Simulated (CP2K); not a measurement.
# BSbH4O (SMILES O[BH][SbH2]): PM3

What is the energy difference between two shapes of BSbH4O at PM3? 

Program for the calculation: CP2K 2026.2.

2 further runs of the same task are left out: 1 that didn't finish, 1 set aside as unsound or not needed.

## (1) The molecule

The species is BSbH4O (7 atoms), meant as a singlet with charge 0. As SMILES, `O[BH][SbH2]`. Geometry: a GFN2-xTB relaxation, a rough one for these elements and not checked as a minimum. This is one conformer, not always the lowest.

Bond lengths: O1–B2 1.317 Å, B2–Sb3 2.235 Å, O1–H4 0.959 Å, B2–H5 1.171 Å, Sb3–H6 1.698 Å, Sb3–H7 1.681 Å. Angles: O1–B2–Sb3 124.2°, O1–B2–H5 115.6°, Sb3–B2–H5 120.1°, B2–O1–H4 119.2°, B2–Sb3–H6 92.9°, B2–Sb3–H7 93.6°, H6–Sb3–H7 89.2°.

## (2) The energy at PM3

Contents of job.inp:

```
&global
   project job
   run_type ENERGY
   print_level MEDIUM
&end global

&force_eval
   method QS
   &dft
      ! Quickstep
      &qs
         method PM3
         eps_default 1.0E-10
         &se
            &coulomb
               cutoff [angstrom] 50
               rc_range [angstrom] 0
            &end coulomb
            &exchange
               cutoff [angstrom] 50
               rc_range [angstrom] 0
            &end exchange
         &end se
      &end qs
      ! no periodic images
      &poisson
         periodic NONE
         poisson_solver ANALYTIC
      &end poisson
      ! self-consistent field
      &scf
         scf_guess ATOMIC
         eps_scf 1.0E-07
         max_scf 30
         &ot
            minimizer CG
            preconditioner FULL_ALL
         &end ot
         &outer_scf
            eps_scf 1.0E-07
            max_scf 5
         &end outer_scf
      &end scf
      &print
         &moments
            periodic F
            reference COM
            max_moment 1
         &end moments
         &mo_cubes
            nlumo 3
            nhomo -1
            write_cube F
         &end mo_cubes
         &hirshfeld OFF
         &end hirshfeld
      &end print
   &end dft
   &subsys
      ! box in angstrom
      &cell
         abc 15.9 15 14.4
         periodic NONE
      &end cell
      &coord
         UNIT bohr
         O     -2.6425174    -1.4079404    -1.1681531
         B     -0.1617228    -1.2126939    -1.1599706
         Sb     1.9461722     2.2113764     0.1343217
         H     -3.6395369    -0.0485282    -0.5018357
         H      0.9379278    -2.9436075    -1.9907320
         H     -0.1581134     2.8186021     2.4787916
         H      3.7177716     0.5827915     2.2075781
      &end coord
      &topology
         &center_coordinates
         &end center_coordinates
      &end topology
   &end subsys
&end force_eval
```

Run with:

```sh
$ OMP_NUM_THREADS=1 cp2k.psmp -i job.inp > job.out 2>&1
```

What it wrote:

```text
CP2K| version string:                                       CP2K version 2026.2
[...]
 GLOBAL| Method name                                                        CP2K
[...]
 GLOBAL| Run type                                                         ENERGY
[...]
                             - Atoms:                                          7
[...]
                             - Spherical basis functions:                     16
[...]
 Number of electrons:                                                         18
[...]
     1 OT CG       0.15E+00    0.0     0.45609431       -17.5300829138 -1.75E+01
[...]
     8 OT CG       0.42E+00    0.0     0.00000005       -20.7221532460 -1.09E-12
  *** SCF run converged in     8 steps ***
  Core-core repulsion energy [eV]:                            724.41283498810515
  Core Hamiltonian energy [eV]:                              -856.03794618260395
  Two-electron integral energy [eV]:                         -864.50671023499842
  Electronic energy [eV]:                                   -1288.29130130010321
  Total energy [eV]:                                         -563.87846631199807
  Atomic reference energy [eV]:                               562.92888014990422
  Heat of formation [kcal/mol]:                               -21.89797884644608
[...]
 SE_DIPOLE| Moment [Debye]          1.39965177       0.52046824      -0.71806096
 SE_DIPOLE| Derivative [a.u.]       0.00000000       0.00000000       0.00000000
 *** WARNING in qs_scf_post_se.F:140 :: Printing of MO cube files not ***
 *** implemented for Semi-Empirical method.                           ***
 ENERGY| Total FORCE_EVAL ( QS ) energy [hartree]            -20.722153246026018
[...]
```

Wall time 0.62 s (1 thread of Arm Neoverse V1, shared host).

## (3) The distorted shape

Contents of mol.inp:

```
&GLOBAL
    PROJECT mol
    RUN_TYPE ENERGY
    PRINT_LEVEL MEDIUM
&END GLOBAL
&FORCE_EVAL
    METHOD QUICKSTEP
    &DFT
        CHARGE 0
        MULTIPLICITY 1
        &QS
            METHOD PM3
            EPS_DEFAULT 1.0E-10
            &SE
                &COULOMB
                    CUTOFF [angstrom] 50
                    RC_RANGE [angstrom] 0
                &END COULOMB
                &EXCHANGE
                    CUTOFF [angstrom] 50
                    RC_RANGE [angstrom] 0
                &END EXCHANGE
            &END SE
        &END QS
        &POISSON
            PERIODIC NONE
            POISSON_SOLVER ANALYTIC
        &END POISSON
        &SCF
            SCF_GUESS ATOMIC
            EPS_SCF 1.0E-07
            MAX_SCF 30
            &OT ON
                MINIMIZER CG
                PRECONDITIONER FULL_ALL
            &END OT
            &OUTER_SCF
                EPS_SCF 1.0E-07
                MAX_SCF 5
            &END OUTER_SCF
        &END SCF
        &PRINT
            &MOMENTS
                PERIODIC F
                REFERENCE COM
                MAX_MOMENT 1
            &END MOMENTS
            &MO_CUBES
                NLUMO 3
                NHOMO -1
                WRITE_CUBE F
            &END MO_CUBES
            &HIRSHFELD OFF
            &END HIRSHFELD
        &END PRINT
    &END DFT
    &SUBSYS
        &CELL
            ABC [angstrom] 15.9 15 14.4
            PERIODIC NONE
        &END CELL
        &COORD
            UNIT bohr
            O     -2.6385131    -1.5049363    -1.1193849
            B     -0.1057302    -1.2336264    -1.1410242
            Sb     1.8811241     2.1735668     0.0984207
            H     -3.6507090     0.0029839    -0.5392844
            H      0.9113696    -2.9267322    -2.0375651
            H     -0.1214773     2.8069312     2.5320837
            H      3.6621834     0.5372076     2.1656016
        &END COORD
        &TOPOLOGY
            &CENTER_COORDINATES
            &END CENTER_COORDINATES
        &END TOPOLOGY
    &END SUBSYS
&END FORCE_EVAL
```

Run with:

```sh
$ OMP_NUM_THREADS=1 cp2k.psmp -i mol.inp > mol.out 2>&1
```

What it wrote:

```text
CP2K| version string:                                       CP2K version 2026.2
[...]
 GLOBAL| Method name                                                        CP2K
[...]
 GLOBAL| Run type                                                         ENERGY
[...]
                             - Atoms:                                          7
[...]
                             - Spherical basis functions:                     16
[...]
 Number of electrons:                                                         18
[...]
     1 OT CG       0.15E+00    0.0     0.44863573       -17.5930581060 -1.76E+01
[...]
     7 OT CG       0.40E+00    0.0     0.00000008       -20.7185755552 -1.60E-12
  *** SCF run converged in     7 steps ***
  Core-core repulsion energy [eV]:                            722.48128190904970
  Core Hamiltonian energy [eV]:                              -855.18489113374585
  Two-electron integral energy [eV]:                         -862.15500633826196
  Electronic energy [eV]:                                   -1286.26239430287683
  Total energy [eV]:                                         -563.78111239382713
  Atomic reference energy [eV]:                               562.92888014990422
  Heat of formation [kcal/mol]:                               -19.65294398196844
[...]
 SE_DIPOLE| Moment [Debye]          1.14756147       0.35239498      -0.69699573
 SE_DIPOLE| Derivative [a.u.]       0.00000000       0.00000000       0.00000000
 *** WARNING in qs_scf_post_se.F:140 :: Printing of MO cube files not ***
 *** implemented for Semi-Empirical method.                           ***
 ENERGY| Total FORCE_EVAL ( QS ) energy [hartree]            -20.718575555207934
[...]
```

Wall time 0.6 s (1 thread of Arm Neoverse V1, shared host).

## (4) Summary of results

At PM3:

| quantity | value |
| --- | --- |
| first shape: total energy | -20.72215 Eh |
| first shape: dipole moment | 1.66 D |
| first shape: heat of formation | -21.9 kcal/mol |
| distorted shape: total energy | -20.71858 Eh |
| distorted shape: dipole moment | 1.39 D |
| distorted shape: heat of formation | -19.7 kcal/mol |
| energy change with the atoms displaced | 0.097 eV |

With the atoms displaced the energy rises by 0.10 eV (2.2 kcal/mol). The first shape isn't relaxed at this level, so the change isn't measured from a minimum.
